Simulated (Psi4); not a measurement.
# InN2H5 (SMILES [NH2][InH][NH2]) at CAM-B3LYP/def2-SVP (core potential)

Aim: the vertical singlet–triplet gap of InN2H5 at CAM-B3LYP/def2-SVP (core potential), from 2 runs. 

The calculation is run with Psi4 1.11.

1 further run of the same task is left out (set aside as unsound or not needed).

## Step 1: The system as given

The species is InN2H5 (8 atoms), meant as a singlet with charge 0. SMILES: `[NH2][InH][NH2]`. The coordinates come from a PBE0-D4/def2-TZVP relaxation.

Bond lengths: N1–In2 2.018 Å, In2–N3 2.018 Å, N1–H4 1.008 Å, N1–H5 1.008 Å, In2–H6 1.703 Å, N3–H7 1.008 Å, N3–H8 1.008 Å. Angles: N1–In2–N3 112.7°, N1–In2–H6 123.6°, N3–In2–H6 123.6°, In2–N1–H4 119.3°, In2–N1–H5 119.7°, In2–N3–H7 119.7°, In2–N3–H8 119.3°, H4–N1–H5 109.6°, H7–N3–H8 109.6°.

## Step 2: Energy and forces at CAM-B3LYP/def2-SVP (core potential)

File h5inn2.in:

```
memory 1600 MB

molecule {
  0 1
  N     -1.83246742     1.62138501    -2.12972134
  In     0.46865208     1.06731732     0.86077025
  N      1.40349959    -2.59875137     1.34094966
  H     -2.80076309     0.14513097    -2.84706138
  H     -2.90677672     3.19212537    -2.21438107
  H      1.50989117     3.43778977     2.77317309
  H      2.96857077    -3.05134077     2.32776464
  H      1.18958260    -3.81365629    -0.11149384
  units bohr
  symmetry c1
  no_reorient
  no_com
}

set {
  basis                def2-SVP
  puream               true
  e_convergence        1e-09
  d_convergence        1e-08
  scf_type             pk
  dft_radial_points    99
  dft_spherical_points 590
}

gradient('cam-b3lyp')
```

Started as:

```console
$ psi4 h5inn2.in h5inn2.out -n 1
```

h5inn2.out:

```text
[...]
    !!!  WARNING: ECP capability is in beta. Please check occupations closely.  !!!
[...]
  Running in c1 symmetry.
[...]
  Nuclear repulsion =  130.554365578090710
[...]
  Multiplicity = 1
[...]
  Nalpha       = 20
  Nbeta        = 20
[...]
    Number of basis functions: 79
[...]
   @RKS iter   1:  -301.97291387163966   -1.11466e+00   1.32726e-02 ADIIS/DIIS
[...]
   @RKS iter  12:  -302.46966347363718   -1.81899e-12   3.17494e-09 DIIS
[...]
    Orbital Energies [Eh]
    ---------------------
    Doubly Occupied:
       1A    -14.358876     2A    -14.358847     3A     -4.731106
       4A     -3.140982     5A     -3.132330     6A     -3.131542
       7A     -0.886982     8A     -0.886860     9A     -0.823617
      10A     -0.819143    11A     -0.818961    12A     -0.809222
      13A     -0.798956    14A     -0.521419    15A     -0.515176
      16A     -0.497918    17A     -0.392145    18A     -0.366793
      19A     -0.307280    20A     -0.285858
[...]
  @RKS Final Energy:  -302.46966347363718
   => Energetics <=
    Nuclear Repulsion Energy =            130.5543655780907102
    One-Electron Energy =                -747.1961266740389647
    Two-Electron Energy =                 337.5376882638008738
    DFT Exchange-Correlation Energy =     -23.3655906414897991
    Empirical Dispersion Energy =           0.0000000000000000
    VV10 Nonlocal Energy =                  0.0000000000000000
    Total Energy =                       -302.4696634736371834
[...]
 Multipole Moments:
 ------------------------------------------------------------------------------------
     Multipole            Electronic (a.u.)      Nuclear  (a.u.)        Total (a.u.)
 ------------------------------------------------------------------------------------
 L = 1.  Multiply by 2.5417464519 to convert [e a0] to [Debye]
 Dipole X            :         -6.8432733            6.7994236           -0.0438497
 Dipole Y            :        -15.5813980           15.4821482           -0.0992497
 Dipole Z            :        -12.5625338           12.4827749           -0.0797589
 Magnitude           :                                                    0.1346655
[...]
  -Total Gradient:
     Atom            X                  Y                   Z
    ------   -----------------  -----------------  -----------------
       1       -0.004096378430    -0.000282251903    -0.002184317155
       2       -0.000506610807    -0.001154693180    -0.000927684336
       3        0.002309975871    -0.003904753796    -0.001161734655
       4        0.003018712769     0.004723461395     0.003095874492
       5        0.003404640736    -0.005324113670     0.001200804651
       6       -0.000369092101    -0.000845899423    -0.000678882431
       7       -0.004809156340     0.002236328546    -0.003728927493
       8        0.001051077313     0.004559135246     0.004390714640
[...]
```

Run time: 16 s. Hardware: 1 thread of AMD EPYC 9R45 (Zen 5), shared host; peak memory 1.1 GiB.

## Step 3: The triplet at the same level

File job.json:

```json
{
  "schema_name": "qcschema_input",
  "schema_version": 1,
  "molecule": {
    "schema_name": "qcschema_molecule",
    "schema_version": 2,
    "symbols": ["N", "In", "N", "H", "H", "H", "H", "H"],
    "geometry": [-1.83246742, 1.62138501, -2.12972134, 0.46865208, 1.06731732, 0.86077025, 1.40349959, -2.59875137, 1.34094966, -2.80076309, 0.14513097, -2.84706138, -2.90677672, 3.19212537, -2.21438107, 1.50989117, 3.43778977, 2.77317309, 2.96857077, -3.05134077, 2.32776464, 1.1895826, -3.81365629, -0.11149384],
    "molecular_charge": 0,
    "molecular_multiplicity": 3,
    "fix_symmetry": "c1",
    "fix_com": true,
    "fix_orientation": true
  },
  "driver": "gradient",
  "model": {
    "method": "cam-b3lyp",
    "basis": "def2-SVP"
  },
  "keywords": {
    "reference": "uks",
    "puream": true,
    "e_convergence": 1e-09,
    "d_convergence": 1e-08,
    "scf_type": "pk",
    "dft_radial_points": 99,
    "dft_spherical_points": 590,
    "maxiter": 100
  }
}
```

Started as:

```console
$ psi4 --qcschema job.json -n 1 --memory 1600MB
```

stdout, shortened:

```text
[...]
    !!!  WARNING: ECP capability is in beta. Please check occupations closely.  !!!
[...]
  Running in c1 symmetry.
[...]
  Nuclear repulsion =  130.554365578090710
[...]
  Multiplicity = 3
[...]
  Nalpha       = 21
  Nbeta        = 19
[...]
    Number of basis functions: 79
[...]
   @UKS iter   1:  -301.62856226343018   -7.70305e-01   1.40995e-02 ADIIS/DIIS
[...]
   @UKS iter  28:  -302.28331152026732    3.29692e-12   3.22559e-09 DIIS
[...]
   @S^2 Observed:                2.045475209E+00
[...]
  @UKS Final Energy:  -302.28331152026732
   => Energetics <=
    Nuclear Repulsion Energy =            130.5543655780907102
    One-Electron Energy =                -746.3820514235312658
    Two-Electron Energy =                 336.8730858442089016
    DFT Exchange-Correlation Energy =     -23.3287115190356644
    Empirical Dispersion Energy =           0.0000000000000000
    VV10 Nonlocal Energy =                  0.0000000000000000
    Total Energy =                       -302.2833115202673184
[...]
 Multipole Moments:
 ------------------------------------------------------------------------------------
     Multipole            Electronic (a.u.)      Nuclear  (a.u.)        Total (a.u.)
 ------------------------------------------------------------------------------------
 L = 1.  Multiply by 2.5417464519 to convert [e a0] to [Debye]
 Dipole X            :         -7.0236312            6.7994236           -0.2242076
 Dipole Y            :        -15.9893384           15.4821482           -0.5071902
 Dipole Z            :        -12.8899607           12.4827749           -0.4071858
 Magnitude           :                                                    0.6879761
[...]
  -Total Gradient:
     Atom            X                  Y                   Z
    ------   -----------------  -----------------  -----------------
       1        0.020440896254    -0.007589221841     0.017871054985
       2       -0.008515008266    -0.019169357898    -0.015381001020
       3       -0.012811128983     0.024730097352    -0.004078529751
       4        0.007673598871     0.013582261289     0.010074127755
       5        0.009429079327    -0.018785719001     0.011019340573
       6       -0.008279902501    -0.018913839966    -0.015296088895
       7       -0.012199113636     0.012542564757    -0.016072838093
       8        0.004264925764     0.013610832323     0.011870111299
[...]
```

The result, in JSON:

```text
{
 "driver": "gradient",
 "model": {
  "method": "cam-b3lyp",
  "basis": "def2-SVP"
 },
 "success": true,
 "return_result": [0.020440896254055957, -0.0075892218406455325, 0.017871054984797276, -0.008515008266031857, -0.019169357897555826, -0.015381001020035145, -0.012811128983367864, 0.02473009735224184, -0.004078529751202639, 0.007673598871239196, 0.013582261288795444, 0.010074127755134665, 0.009429079327098883, -0.018785719001402718, 0.011019340573112964, -0.008279902500724027, -0.018913839966398213, -0.015296088895081154, -0.012199113636361947, 0.012542564756737755, -0.016072838093128497, 0.004264925763957268, 0.013610832323269872, 0.011870111298815406],
 "properties": {
  "calcinfo_nbasis": 79,
  "calcinfo_nmo": 79,
  "calcinfo_nalpha": 21,
  "calcinfo_nbeta": 19,
  "calcinfo_natom": 8,
  "nuclear_repulsion_energy": 130.5543655780907,
  "return_energy": -302.2833115202673,
  "return_gradient": [0.020440896254055957, -0.0075892218406455325, 0.017871054984797276, -0.008515008266031857, -0.019169357897555826, -0.015381001020035145, -0.012811128983367864, 0.02473009735224184, -0.004078529751202639, 0.007673598871239196, 0.013582261288795444, 0.010074127755134665, 0.009429079327098883, -0.018785719001402718, 0.011019340573112964, -0.008279902500724027, -0.018913839966398213, -0.015296088895081154, -0.012199113636361947, 0.012542564756737755, -0.016072838093128497, 0.004264925763957268, 0.013610832323269872, 0.011870111298815406],
  "scf_one_electron_energy": -746.3820514235313,
  "scf_two_electron_energy": 336.8730858442089,
  "scf_xc_energy": -23.328711519035664,
  "scf_dipole_moment": [-0.22420761050633864, -0.5071901794672442, -0.4071857602627844],
  "scf_total_energy": -302.2833115202673,
  "scf_total_gradient": [0.020440896254055957, -0.0075892218406455325, 0.017871054984797276, -0.008515008266031857, -0.019169357897555826, -0.015381001020035145, -0.012811128983367864, 0.02473009735224184, -0.004078529751202639, 0.007673598871239196, 0.013582261288795444, 0.010074127755134665, 0.009429079327098883, -0.018785719001402718, 0.011019340573112964, -0.008279902500724027, -0.018913839966398213, -0.015296088895081154, -0.012199113636361947, 0.012542564756737755, -0.016072838093128497, 0.004264925763957268, 0.013610832323269872, 0.011870111298815406],
  "scf_iterations": 28
 }
}
```

Wall time 39 s (1 thread of AMD EPYC 9R45 (Zen 5), shared host); peak memory 1.1 GiB.

## Step 4: What came out

Level: CAM-B3LYP/def2-SVP (core potential).

| quantity | value |
| --- | --- |
| singlet: total energy | -302.46966 Eh |
| singlet: dipole moment | 0.34 D |
| singlet: HOMO energy | -7.78 eV |
| singlet: LUMO energy | 0.60 eV |
| singlet: HOMO–LUMO gap | 8.38 eV |
| singlet: largest force on an atom | 0.333 eV/Å |
| triplet: total energy | -302.28331 Eh |
| triplet: dipole moment | 1.75 D |
| triplet: HOMO energy (highest over α and β) | -2.78 eV |
| triplet: ⟨S²⟩ | 2.045 |
| triplet: largest force on an atom | 1.450 eV/Å |
| vertical energy of the triplet above the singlet | 5.071 eV |

At this shape the triplet lies 5.07 eV (117 kcal/mol) above the singlet. The largest force (singlet) is 0.33 eV/Å: the shape isn't a stationary point for this species at this level.
